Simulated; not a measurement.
# CuPtSe2: the cost of one run

Method: DFT PBE+D3(BJ), scalar-relativistic, plane waves, PAW.

5 further runs of the same task are left out: 5 set aside as unsound or not needed.

## 1. Starting point

The structure is trigonal, space group P-3m1 (No. 164). Conventional cell: a = 3.706 Å, b = 3.706 Å, c = 32.000 Å, α = 90.00°, β = 90.00°, γ = 120.00°. Pt (site symmetry -3m) has 6 Se at 2.52 Å as nearest neighbours. Se (site symmetry 3m) has 3 Pt at 2.52 Å as nearest neighbours.

As a file:

```
Pt Se
1.0
     3.70629    0.00000    0.00000
    -1.85314    3.20974    0.00000
     0.00000    0.00000   32.00000
Pt Se
1 2
Direct
  0.00000 0.00000 0.50000
  0.33333 0.66667 0.54141
  0.66667 0.33333 0.45859
```

This sheet was relaxed beforehand with the same method; its gap on the mesh is 1.36 eV.

## 2. Plan of the scan

Atoms count from 1 in the order of the input.

Cu is moved over the surface cell at a fixed height above a rigid substrate; the origin of the map has the adsorbate above Se2; the height is held at 2.50 Å.

- position of Cu4 along the first surface vector, from above Se2: 6 values from 0.000 to 0.833, periodic
- position of Cu4 along the second surface vector, from above Se2: 6 values from 0.000 to 0.833, periodic

Nothing else is relaxed. Points are written as (first, second).

The two vectors of the plane (Å): (3.706, 0.000, 0.000); (-1.853, 3.210, 0.000).

## 3. Grid point (0/6, 0/6) of the map's two axes

A dipole layer in the vacuum cancels the field that periodic copies would set up if the slab's two faces differ.

input.yaml

```yaml
crystal:
  lattice:
    - [3.7062872862, 0.0, 0.0]
    - [-1.8531436431, 3.2097389436, 0.0]
    - [0.0, 0.0, 19.7499254144]
  atoms:
    - { symbol: Pt, position: [0.0, 0.0, 0.2696193831] }
    - { symbol: Se, position: [0.3333333333, 0.6666666667, 0.3367063558] }
    - { symbol: Se, position: [0.6666666667, 0.3333333333, 0.2025324104] }
    - { symbol: Cu, position: [0.3333333333, 0.6666666667, 0.4632891124], spin: 1.0 }
basis:
  ecutwfc: 420
kpoints:
  mp_grid: { grid: [9, 9, 1] }
hamiltonian:
  xc: pbe
  pseudopotentials: { kind: paw, paw: { folder: soft_1 } }
  dispersion: d3bj
scf:
  occupations: { method: gaussian, width: 0.05 }
output:
  forces: true
  eigenvalues: true
  populations: true
magnetization:
  spin_polarized: true
efield:
  axis: 3
  dipole_correction: true
  ramp_width: 0.04
```

On the command line:

```bash
$ dft run input.yaml --threads 1 --pin off --max-ram 3072MiB --backend cpu --events-out ev --progress --plain --runs-dir out
```

**Question.** How long does this run take on 1 thread of Arm Neoverse V2, shared host, and how much memory does it need?

About 40 s, with a peak of 0.52 GiB.
